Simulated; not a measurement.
**An O vacancy in spinel ZnAl2O4, 55 atoms, charge +1**

Wanted: geometry, frontier levels and spin of the defect cell, compared across PBEsol and HSE06.

Program: an electronic-structure code, PAW, plane waves. These are calculated values, not measurements.

## (1) The starting cell

55 atoms (8 Zn, 16 Al, 31 O); a = 8.091 Å, b = 8.091 Å, c = 8.091 Å, α = 90.00°, β = 90.00°, γ = 90.00°. All atoms were shaken off their sites by about 0.02 Å along each axis. Defect site 1: (0.486, 0.486, 0.264). Starting moments add up to 1 μB.

Plan of the steps: (2) PBEsol relaxation at the single k point (¼, ¼, ¼), on 1 × NVIDIA H100 80GB HBM3 with 2 threads of AMD EPYC 7R13; (3) HSE06 single point at the single k point (¼, ¼, ¼), on 1 × NVIDIA H100 80GB HBM3 with 2 threads of AMD EPYC 7R13.

## (2) Relaxation of the positions (PBEsol)

File in.yaml:

```yaml
crystal:
  lattice:
    - [8.090807, 0.000000, 0.000000]
    - [0.000000, 8.090807, 0.000000]
    - [0.000000, 0.000000, 8.090807]
  atoms:
    - { symbol: Zn, position: [0.874242, 0.374750, 0.377018] }
    - { symbol: Zn, position: [0.373597, 0.877616, 0.370512] }
    - { symbol: Zn, position: [0.372988, 0.376254, 0.878410] }
    - { symbol: Zn, position: [0.123455, 0.121631, 0.121657] }
    - { symbol: Zn, position: [0.873823, 0.869018, 0.873843] }
    - { symbol: Zn, position: [0.627338, 0.627561, 0.125911], spin: 0.25 }
    - { symbol: Zn, position: [0.624486, 0.127725, 0.625690] }
    - { symbol: Zn, position: [0.123675, 0.627380, 0.627318] }
    - { symbol: Al, position: [0.500579, 0.000265, 0.005692] }
    - { symbol: Al, position: [0.748085, 0.242450, 0.995686] }
    - { symbol: Al, position: [0.747081, 0.002345, 0.251992] }
    - { symbol: Al, position: [0.995297, 0.499022, 0.999624] }
    - { symbol: Al, position: [0.245946, 0.746677, 0.002276] }
    - { symbol: Al, position: [0.000011, 0.997768, 0.496194] }
    - { symbol: Al, position: [0.498545, 0.504610, 0.501566], spin: 0.25 }
    - { symbol: Al, position: [0.247700, 0.248417, 0.500106] }
    - { symbol: Al, position: [0.250185, 0.503651, 0.249159], spin: 0.25 }
    - { symbol: Al, position: [0.502465, 0.250164, 0.253140], spin: 0.25 }
    - { symbol: Al, position: [0.750903, 0.749113, 0.496655] }
    - { symbol: Al, position: [0.250991, 0.999592, 0.748369] }
    - { symbol: Al, position: [0.749156, 0.502342, 0.750175] }
    - { symbol: Al, position: [0.003520, 0.747307, 0.249770] }
    - { symbol: Al, position: [0.002644, 0.251205, 0.749123] }
    - { symbol: Al, position: [0.499311, 0.749885, 0.746929] }
    - { symbol: O, position: [0.513538, 0.013222, 0.232598] }
    - { symbol: O, position: [0.734403, 0.237657, 0.237569] }
    - { symbol: O, position: [0.512862, 0.236897, 0.017919] }
    - { symbol: O, position: [0.732771, 0.014047, 0.012351] }
    - { symbol: O, position: [0.012170, 0.513573, 0.234320] }
    - { symbol: O, position: [0.237192, 0.734171, 0.232025] }
    - { symbol: O, position: [0.008570, 0.735415, 0.015743] }
    - { symbol: O, position: [0.236421, 0.514985, 0.011978] }
    - { symbol: O, position: [0.014748, 0.016769, 0.735727] }
    - { symbol: O, position: [0.237350, 0.238455, 0.735301] }
    - { symbol: O, position: [0.015198, 0.233008, 0.514171] }
    - { symbol: O, position: [0.239260, 0.011723, 0.512488] }
    - { symbol: O, position: [0.265981, 0.263857, 0.261931] }
    - { symbol: O, position: [0.487424, 0.268299, 0.481709] }
    - { symbol: O, position: [0.265673, 0.486493, 0.483583] }
    - { symbol: O, position: [0.514640, 0.517317, 0.730505] }
    - { symbol: O, position: [0.733434, 0.737801, 0.735445] }
    - { symbol: O, position: [0.514679, 0.738825, 0.513360] }
    - { symbol: O, position: [0.735371, 0.515411, 0.513366] }
    - { symbol: O, position: [0.764855, 0.763288, 0.261778] }
    - { symbol: O, position: [0.985804, 0.985699, 0.268782] }
    - { symbol: O, position: [0.989835, 0.758684, 0.486254] }
    - { symbol: O, position: [0.761008, 0.986773, 0.490425] }
    - { symbol: O, position: [0.763104, 0.266144, 0.762264] }
    - { symbol: O, position: [0.987266, 0.486096, 0.762518] }
    - { symbol: O, position: [0.982973, 0.264682, 0.987075] }
    - { symbol: O, position: [0.765231, 0.483554, 0.991920] }
    - { symbol: O, position: [0.269671, 0.764196, 0.763449] }
    - { symbol: O, position: [0.486735, 0.986426, 0.768160] }
    - { symbol: O, position: [0.486445, 0.758787, 0.990076] }
    - { symbol: O, position: [0.262993, 0.984146, 0.983317] }
  symmetry: { detect: false }
kpoints:
  mp_grid: { grid: [1, 1, 1], shift: [0.25, 0.25, 0.25] }
hamiltonian:
  xc: pbesol
total_charge: 1
magnetization:
  spin_polarized: true
scf:
  occupations: { method: fermi_dirac, width: 0.01 }
relax:
  f_tol: 0.03
  max_steps: 80
  escape_saddle: false
  adjacent_minimum: "off"
output:
  forces: true
  eigenvalues: true
  populations: true
  charged_corrections: { epsilon: 8.5 }
```

The run is started by

```sh
dft run in.yaml --threads 2 --pin off --max-ram 20900MiB --runs-dir r --events-out ev --progress --plain --backend cuda --devices 0, --max-vram 18GiB
```

The log of the run:

```text
Pseudopotentials: kind: paw
Functional definition: PBEsol
  exchange = pbesol_x
  correlation = pbesol_c
Crystal: 55 atoms, lattice volume = 529.634 Å³
Basis set: ecut = 420 eV, 10395 PW (Γ), exchange–correlation on 120×120×120 points (8 copies of the dense FFT grid, shifted against one another)
Bands: 220, of which v1, the nominal top of the filled ones, is band 165 counted from 1 (164 counted from 0)
Symmetry: 1 space group operations
k-points: 1
Non-local potential: Zn, projectors of the file, l = 0: 2, l = 1: 2, l = 2: 3, l = 3: 1
Non-local potential: Al, projectors of the file, l = 0: 2, l = 1: 2, l = 2: 1
Non-local potential: O, projectors of the file, l = 0: 2, l = 1: 2, l = 2: 1
PAW form: soft (Blöchl's): semilocal exchange-correlation on the pseudo side does not see the compensation charge
PAW frozen core: Zn, regenerated for the run's functional, and the local potential with it (the file was generated under x = pbe(κ = 0.804, μ = 0.2195149727645171), c = pbe(β = 0.06672455060314922))
PAW frozen core: Al, regenerated for the run's functional, and the local potential with it (the file was generated under x = pbe(κ = 0.804, μ = 0.2195149727645171), c = pbe(β = 0.06672455060314922))
PAW frozen core: O, regenerated for the run's functional, and the local potential with it (the file was generated under x = pbe(κ = 0.804, μ = 0.2195149727645171), c = pbe(β = 0.06672455060314922))
PAW one-centre angular grid: Zn, 590 points (default); XC on 64 Gauss nodes
PAW one-centre angular grid: Al, 110 points (default); XC on 64 Gauss nodes
PAW one-centre angular grid: O, 110 points (default); XC on 64 Gauss nodes
Initial density: superposition of atomic densities (chi_scale 0.1, normalization cell, long waves kept (reshape's long-wave potential 0.34 eV rms))
Starting moments: Σ|m| = 1 μB on 4 of 55 sites
Initial wavefunctions: pseudopotential atomic-orbital guess
Functional: x = pbesol(κ = 0.804, μ = 0.12345679012345678), c = pbesol(β = 0.046)
SCF iter   1: F=—  HF=-52121.733781 eV  |F-HF|=—  |Δ(HF+E_count)|=         —  Δρ=6.22e-2 (↑5.99e-2 ↓6.22e-2)  dr2=5.91e1  dr2_m=1.67e-1  M=0.998 μB ∫|m|=1.026 μB  β_m=0.30  ethr=3.10e-3  ⟨swp⟩=6.0  Hψ=1786  notcnv=0  defer=56
preconditioner: auto → Resta (q_TF=auto, 2.520 Å⁻¹)  ε∞=4.0  [insulator: Δε(μ)=0.137 eV  Ē_g=16.985 eV  σ=0.010 eV  W_gap=1.00  n_scr=146 (ndim 8)  ℏωp=29.3 eV  f_vac=0.000  D(μ)=0.21/eV (n_scr^D=0)  ε∞_Penn≈4.0]
spin=Collinear: Resta preconditioning applied to the charge; magnetization (m = ρ↑ − ρ↓) channel mixes plain (no charge-response kernel on spin).
SCF iter   2: F=—  HF=-52106.921032 eV  |F-HF|=—  |Δ(HF+E_count)|=    1.48e1  Δρ=3.39e-2 (↑3.24e-2 ↓3.39e-2)  dr2=1.86e1  dr2_m=8.40e-2  M=1.000 μB ∫|m|=1.026 μB  β_m=0.30  ethr=3.10e-3  ⟨swp⟩=2.0  Hψ=784  notcnv=0  defer=100
SCF iter   3: F=—  HF=-52100.957641 eV  |F-HF|=—  |Δ(HF+E_count)|=    5.96e0  Δρ=1.31e-2 (↑1.27e-2 ↓1.31e-2)  dr2=1.75e0  dr2_m=4.16e-2  M=1.000 μB ∫|m|=1.025 μB  β_m=0.30  ethr=3.10e-3  ⟨swp⟩=2.0  Hψ=781  notcnv=0  defer=100
SCF iter   4: F=—  HF=-52100.431106 eV  |F-HF|=—  |Δ(HF+E_count)|=   5.27e-1  Δρ=3.16e-3 (↑2.74e-3 ↓3.16e-3)  dr2=7.50e-2  dr2_m=2.31e-2  M=1.000 μB ∫|m|=1.024 μB  β_m=0.30  ethr=5.31e-4  ⟨swp⟩=2.0  Hψ=784  notcnv=0  defer=100
SCF iter   5: F=—  HF=-52100.341776 eV  |F-HF|=—  |Δ(HF+E_count)|=   8.93e-2  Δρ=4.06e-3 (↑4.06e-3 ↓3.36e-3)  dr2=1.05e-1  dr2_m=1.20e-2  M=1.000 μB ∫|m|=1.024 μB  β_m=0.30  ethr=2.28e-5  ⟨swp⟩=3.0  Hψ=628  notcnv=0  defer=100
SCF iter   6: F=—  HF=-52100.331482 eV  |F-HF|=—  |Δ(HF+E_count)|=   1.03e-2  Δρ=3.29e-3 (↑3.29e-3 ↓2.76e-3)  dr2=7.29e-2  dr2_m=6.63e-3  M=1.000 μB ∫|m|=1.025 μB  β_m=0.30  ethr=2.28e-5  ⟨swp⟩=2.5  Hψ=515  notcnv=0  defer=102
SCF iter   7: F=—  HF=-52100.320251 eV  |F-HF|=—  |Δ(HF+E_count)|=   1.12e-2  Δρ=1.00e-3 (↑1.00e-3 ↓8.68e-4)  dr2=1.86e-3  dr2_m=3.57e-3  M=1.000 μB ∫|m|=1.026 μB  β_m=0.30  ethr=2.21e-5  ⟨swp⟩=2.5  Hψ=614  notcnv=0  defer=102
Mixer restart at iter 7: flushing history
spin-set hold released at iteration 7 (site moments contracting): the magnetisation degrees of freedom join the quasi-Newton model from the next iteration; the mixer history was flushed
SCF iter   8: F=—  HF=-52100.323308 eV  |F-HF|=—  |Δ(HF+E_count)|=   3.06e-3  Δρ=6.89e-4 (↑6.89e-4 ↓6.56e-4)  dr2=5.11e-4  dr2_m=1.98e-3  M=1.000 μB ∫|m|=1.028 μB  β_m=0.65  ethr=5.66e-7  ⟨swp⟩=2.0  Hψ=610  notcnv=0  defer=103
SCF iter   9: F=—  HF=-52100.328729 eV  |F-HF|=—  |Δ(HF+E_count)|=   5.42e-3  Δρ=1.69e-4 (↑1.69e-4 ↓1.43e-4)  dr2=2.05e-4  dr2_m=4.98e-5  M=1.000 μB ∫|m|=1.034 μB  β_m=0.58  ethr=1.55e-7  ⟨swp⟩=3.0  Hψ=947  notcnv=0  defer=103
SCF iter  10: F=—  HF=-52100.328711 eV  |F-HF|=—  |Δ(HF+E_count)|=   1.83e-5  Δρ=8.46e-5 (↑6.29e-5 ↓8.46e-5)  dr2=7.91e-5  dr2_m=4.98e-6  M=1.000 μB ∫|m|=1.035 μB  β_m=0.73  ethr=6.22e-8  ⟨swp⟩=2.0  Hψ=660  notcnv=0  defer=103
SCF iter  11: F=—  HF=-52100.328710 eV  |F-HF|=—  |Δ(HF+E_count)|=   3.51e-7  Δρ=3.04e-5 (↑3.04e-5 ↓2.49e-5)  dr2=1.42e-5  dr2_m=2.95e-7  M=1.000 μB ∫|m|=1.036 μB  β_m=0.65  ethr=6.84e-9  ⟨swp⟩=13.0  Hψ=2883  notcnv=0
SCF iter  12: F=-52100.328708 eV  HF=-52100.328708 eV  |F-HF|=7.04e-8  |Δ(HF+E_count)|=   2.57e-6  Δρ=7.87e-6 (↑6.73e-6 ↓7.87e-6)  dr2=1.01e-6  dr2_m=3.86e-8  M=1.000 μB ∫|m|=1.036 μB  ethr=4.31e-9  ⟨swp⟩=4.0  Hψ=1332  notcnv=0
SCF 1 converged in 12 iterations: F = -52100.328708 eV  dr2 = 1.01e-6
relax step   1: F+E_penalty+E_count = -52100.32870790 eV  Δ(F+E_penalty+E_count) = +0.000e0 eV  max|allowed force component| = 1.970e0 eV/Å  Δτ_max = 0.0000 Å  (12 SCF iters, dr2 threshold 2.25e-5 eV, accepted)
[... 12 lines left out ...]
relax step   2: F+E_penalty+E_count = -52100.90112126 eV  Δ(F+E_penalty+E_count) = -5.724e-1 eV  max|allowed force component| = 9.278e-1 eV/Å  Δτ_max = 0.0764 Å  (6 SCF iters, dr2 threshold 1.00e-4 eV, accepted)
[... 3 lines left out ...]
relax step   3: F+E_penalty+E_count = -52101.21336937 eV  Δ(F+E_penalty+E_count) = -3.122e-1 eV  max|allowed force component| = 1.583e-1 eV/Å  Δτ_max = 0.1631 Å  (7 SCF iters, dr2 threshold 5.38e-5 eV, accepted)
[... 11 lines left out ...]
relax step   4: F+E_penalty+E_count = -52101.22604429 eV  Δ(F+E_penalty+E_count) = -1.267e-2 eV  max|allowed force component| = 4.176e-2 eV/Å  Δτ_max = 0.0648 Å  (7 SCF iters, dr2 threshold 1.57e-6 eV, accepted)
[... 9 lines left out ...]
relax step   5: F+E_penalty+E_count = -52101.22672650 eV  Δ(F+E_penalty+E_count) = -6.822e-4 eV  max|allowed force component| = 4.192e-3 eV/Å  Δτ_max = 0.0069 Å  (6 SCF iters, accepted)
SCF converged after 6 iterations
Magnetization: 1.0000 μB (165.0000 up, 164.0000 down)
Absolute magnetization: 1.0556 μB (∫|ρ↑−ρ↓|, with the PAW one-centre terms)
Spin contamination: 0.0022 ħ² per cell (⟨S²⟩ above its minimum at these occupations)
Per-site moments (μB) at R_I (Å): [(6.574416818832798e-5, 0.7995757939000666), (6.637678008903554e-5, 0.7995636667202448), (-1.8650900444858547e-5, 0.8002788110819335), (0.0015718908599651504, 0.8006658314730664), (0.0003164120986158543, 0.8037536312333636), (0.03724916601739379, 0.8081014498414308), (0.0013975699231034936, 0.8006123874111672), (0.0013977063757974783, 0.8006138899285745), (0.00083 [...]
Free energy (F): -52101.226726 eV
Harris-Foulkes:  -52101.226727 eV  (|F-HF|=1.61e-8)
Internal energy: -52101.226726 eV  (E = F + TS)
E sigma→0 (E₀):  -52101.226726 eV
Fermi energy:    9.602623 eV
--- Per-component energies (eV) ---
  E_band       = 473.681142
  E_kinetic    = 6964.075702
  E_local      = -24724.879061  (includes V_loc(G=0)·N_el)
  E_nonlocal   = 6607.199007
  E_hartree    = 9925.998565
  E_xc         = -4000.168079
  E_vxc        = -3821.489504  (∫ρ·V_xc dr)
  E_paw        = -26371.506534  (= ΣΔE_a)
  E_vpaw       = -4403.297345  (= ΣTr[D̂ρ^β])
  E_aug_tail   = 0.074812  (compensation charges beyond the density's cutoff)
  E_ewald      = -20509.800127
  E_core_change = 7.778989  (= ΣΔE_core)
  E_smearing   = -0.000000  (= −TS)
  E_closure    = 0.000000  (closes the sum)
  E_deformation_potential = 16.883361  (in the stress; not in F)
  Σ components = -52101.226726   (vs F -52101.226726, Δ=0.00e0)
--- Forces (eV/Å), atoms counted from 1 ---
  atom   1  Zn    -0.00137044     0.00155881    -0.00177992
  atom   2  Zn     0.00143153    -0.00069238    -0.00154468
  atom   3  Zn     0.00149715     0.00159307    -0.00024584
  atom   4  Zn    -0.00000271    -0.00027110     0.00086749
  atom   5  Zn    -0.00205643    -0.00160155     0.00000218
  atom   6  Zn     0.00193288     0.00029950    -0.00064897
  atom   7  Zn    -0.00017494    -0.00016140     0.00118360
  atom   8  Zn    -0.00007763    -0.00066771     0.00111401
  atom   9  Al     0.00419264    -0.00245302    -0.00057448
  atom  10  Al    -0.00078388     0.00181628    -0.00013850
  atom  11  Al    -0.00058451    -0.00284264    -0.00337455
  atom  12  Al    -0.00261036     0.00376788    -0.00025375
  atom  13  Al     0.00153630    -0.00035635     0.00013600
  atom  14  Al    -0.00255048    -0.00193463    -0.00171297
  atom  15  Al    -0.00006844    -0.00028485     0.00101476
  atom  16  Al    -0.00032905     0.00035903     0.00075767
  atom  17  Al    -0.00045539    -0.00004676    -0.00010811
  atom  18  Al     0.00023463    -0.00038519    -0.00001166
  atom  19  Al    -0.00046914    -0.00043912    -0.00072794
  atom  20  Al     0.00218277    -0.00201405     0.00144770
  atom  21  Al    -0.00052416     0.00328939     0.00250840
  atom  22  Al    -0.00278130    -0.00036978    -0.00331069
  atom  23  Al    -0.00218093     0.00210266     0.00195046
  atom  24  Al     0.00400188    -0.00066786     0.00273151
  atom  25  O     -0.00375304     0.00201912     0.00339326
  atom  26  O     -0.00105349    -0.00194997     0.00251566
  atom  27  O     -0.00291349    -0.00153381     0.00179267
  atom  28  O     -0.00035166     0.00135153     0.00100961
  atom  29  O      0.00265771    -0.00336126     0.00342398
  atom  30  O     -0.00194833    -0.00116737     0.00263165
  atom  31  O      0.00135705    -0.00027097     0.00090581
  atom  32  O     -0.00150889    -0.00259049     0.00171742
  atom  33  O      0.00114675     0.00081693    -0.00015795
  atom  34  O     -0.00203943    -0.00234947     0.00309939
  atom  35  O     -0.00379497    -0.00103137     0.00096316
  atom  36  O     -0.00132009    -0.00348625     0.00165686
  atom  37  O      0.00202798     0.00234071    -0.00144960
  atom  38  O      0.00249812     0.00128091    -0.00226140
  atom  39  O      0.00129412     0.00202663    -0.00253711
  atom  40  O     -0.00310290    -0.00274231    -0.00223344
  atom  41  O     -0.00068947    -0.00090485    -0.00172489
  atom  42  O     -0.00306521    -0.00083386     0.00072726
  atom  43  O     -0.00095521    -0.00230532     0.00091713
  atom  44  O      0.00184837     0.00175418     0.00306679
  atom  45  O      0.00295398     0.00290808    -0.00017241
  atom  46  O      0.00345215     0.00178128    -0.00016432
  atom  47  O      0.00210277     0.00287720    -0.00045596
  atom  48  O      0.00252411    -0.00013550    -0.00251370
  atom  49  O      0.00257319    -0.00056310    -0.00277658
  atom  50  O      0.00361101    -0.00070820    -0.00143244
  atom  51  O      0.00206123    -0.00285068    -0.00111996
  atom  52  O     -0.00042748     0.00260818    -0.00284453
  atom  53  O     -0.00107880     0.00223747    -0.00251888
  atom  54  O     -0.00324133     0.00192354    -0.00110353
  atom  55  O     -0.00080787     0.00331804    -0.00170548
  max |Σ_I F_I| component: 6.98e-5 eV/Å
--- Charged-cell corrections in eV (Makov–Payne, q = +1.000 e, ε = 8.500) ---
  F (periodic)     = -52101.226726  (uncorrected; the corrections below are reported, never added to it)
  E_corr1          = +0.297041  (monopole, q²α_M/2εL)
  F Makov-Payne    = -52100.929686  (F + E_corr1; no measured alignment; for a localised charge, not one spread in a band: unchecked)
--- Band table (eV) ---
  k-point 0 ↑: bands = [... 152 lower levels ..., "6.5522", "6.6196", "6.6573", "6.6597", "6.6805", "6.7054", "6.7391", "6.8576", "6.8665", "6.9150", "7.0766", "7.1201", "9.1048", "12.2543", "12.9555", "13.2367", "13.6995", "13.7862", "14.0500", "14.1579", "14.2762", "14.5479", "14.5986", "15.2253", ... 44 higher levels ...]
[... 1 line left out ...]
--- Relaxed structure (5 steps of the walk, 5 accepted, 0 SCFs on fresh bases) ---
  F+E_penalty+E_count = -52101.22672650 eV   max|allowed force component| = 4.192e-3 eV/Å
  atoms:
    - { symbol: Zn, position: [0.869475973987372, 0.37325112491068435, 0.37626549774965806] }
    - { symbol: Zn, position: [0.3730867588544578, 0.8696357802093018, 0.37625465694916366] }
[... 3 atoms left out ...]
    - { symbol: Zn, position: [0.6188223261365291, 0.6190203291604061, 0.13083342751442265] }
[... 8 atoms left out ...]
    - { symbol: Al, position: [0.5008498891217865, 0.5010238363545483, 0.5167088448563759] }
[... 1 atom left out ...]
    - { symbol: Al, position: [0.2329143863196145, 0.5009687444810804, 0.24879609014207557] }
    - { symbol: Al, position: [0.5007970157688159, 0.23309116857874584, 0.2487927171329346] }
[... 7 atoms left out ...]
    - { symbol: O, position: [0.7334229752489781, 0.2348810986917875, 0.23576596647560907] }
    - { symbol: O, position: [0.513806121783532, 0.23500498088311844, 0.01611874085872139] }
[... 9 atoms left out ...]
    - { symbol: O, position: [0.27144405564121793, 0.2716148488387825, 0.2595205123972028] }
    - { symbol: O, position: [0.49032004537617174, 0.2715318533647055, 0.4782318643671803] }
    - { symbol: O, position: [0.27135724615164747, 0.4904981874089678, 0.4782355152409336] }
[... 16 atoms left out; the next input holds them all, rounded ...]
--- Löwdin populations: 55 sites ---
  site symbol       q [e]    m [muB]
     0     Zn     10.4823     0.0011
     1     Zn     10.4823     0.0011
     2     Zn     10.4829     0.0010
     3     Zn     10.4850     0.0020
     4     Zn     10.4827     0.0006
     5     Zn     10.6147     0.1499
     6     Zn     10.4877     0.0036
     7     Zn     10.4877     0.0036
     8     Al      1.8084     0.0051
     9     Al      1.8073     0.0007
    10     Al      1.8034     0.0032
    11     Al      1.8084     0.0051
    12     Al      1.8073     0.0007
    13     Al      1.8125     0.0009
    14     Al      1.8870     0.1323
    15     Al      1.8026     0.0008
    16     Al      1.8833     0.1314
    17     Al      1.8833     0.1314
    18     Al      1.8084     0.0015
    19     Al      1.8072     0.0004
    20     Al      1.8035     0.0037
    21     Al      1.8033     0.0032
    22     Al      1.8072     0.0004
    23     Al      1.8035     0.0037
    24      O      6.8820     0.0006
    25      O      6.8752     0.0147
    26      O      6.8757     0.0176
    27      O      6.8739     0.0014
    28      O      6.8820     0.0006
    29      O      6.8752     0.0147
    30      O      6.8739     0.0014
    31      O      6.8757     0.0176
    32      O      6.8734     0.0004
    33      O      6.8754     0.0009
    34      O      6.8754     0.0012
    35      O      6.8754     0.0012
    36      O      6.8556     0.0324
    37      O      6.8545     0.0259
    38      O      6.8545     0.0259
    39      O      6.8816     0.0004
    40      O      6.8739     0.0025
    41      O      6.8755     0.0178
    42      O      6.8755     0.0178
    43      O      6.8749     0.0337
    44      O      6.8730     0.0059
    45      O      6.8760     0.0015
    46      O      6.8760     0.0015
    47      O      6.8759     0.0019
    48      O      6.8725     0.0031
    49      O      6.8759     0.0011
    50      O      6.8734     0.0255
    51      O      6.8759     0.0019
    52      O      6.8725     0.0031
    53      O      6.8734     0.0255
    54      O      6.8759     0.0011
  spilling = 0.008446 (of n_electrons = 329.000000)
```

Run time: 11 s. Hardware: 1 × NVIDIA H100 80GB HBM3 with 2 threads of AMD EPYC 7R13, shared host; peak host memory 1.4 GiB.

The walk:

| accepted step | energy change (eV) | largest force component (eV/Å) | SCF cycles |
| --- | --- | --- | --- |
| 1 | 0.000 | 1.970 | 12 |
| 2 | -0.572 | 0.928 | 6 |
| 3 | -0.885 | 0.158 | 7 |
| 4 | -0.897 | 0.042 | 7 |
| 5 | -0.898 | 0.004 | 6 |

Largest shifts, less the median shift:

| atom | shift (Å) | dx | dy | dz |
| --- | --- | --- | --- | --- |
| Al17 | 0.148 | -0.146 | -0.022 | 0.003 |
| Al18 | 0.143 | -0.020 | -0.139 | -0.029 |
| Al15 | 0.132 | 0.012 | -0.030 | 0.128 |
| Zn6 | 0.112 | -0.075 | -0.070 | 0.046 |
| O40 | 0.111 | -0.015 | -0.030 | 0.105 |
| Zn2 | 0.084 | -0.010 | -0.065 | 0.052 |
| O37 | 0.074 | 0.038 | 0.062 | -0.014 |
| Al22 | 0.066 | -0.059 | 0.031 | -0.004 |

Distances from the vacant site:

| atom | before (Å) | after (Å) | own shift (Å) |
| --- | --- | --- | --- |
| Zn6 | 1.965 | 1.862 | 0.105 |
| Al15 | 1.931 | 2.052 | 0.127 |
| Al18 | 1.915 | 2.054 | 0.143 |
| Al17 | 1.918 | 2.056 | 0.141 |
| O38 | 2.492 | 2.454 | 0.045 |
| O39 | 2.518 | 2.455 | 0.071 |
| O37 | 2.531 | 2.455 | 0.079 |
| O43 | 2.863 | 2.860 | 0.022 |

Spacing of the frontier levels at the single k point (¼, ¼, ¼): 1.00 eV (9.105 to 10.100 eV).

Largest Löwdin moments: Zn6 +0.15, Al15 +0.13, Al18 +0.13, Al17 +0.13, O44 +0.03, O37 +0.03.

[end of part 1 of 2]
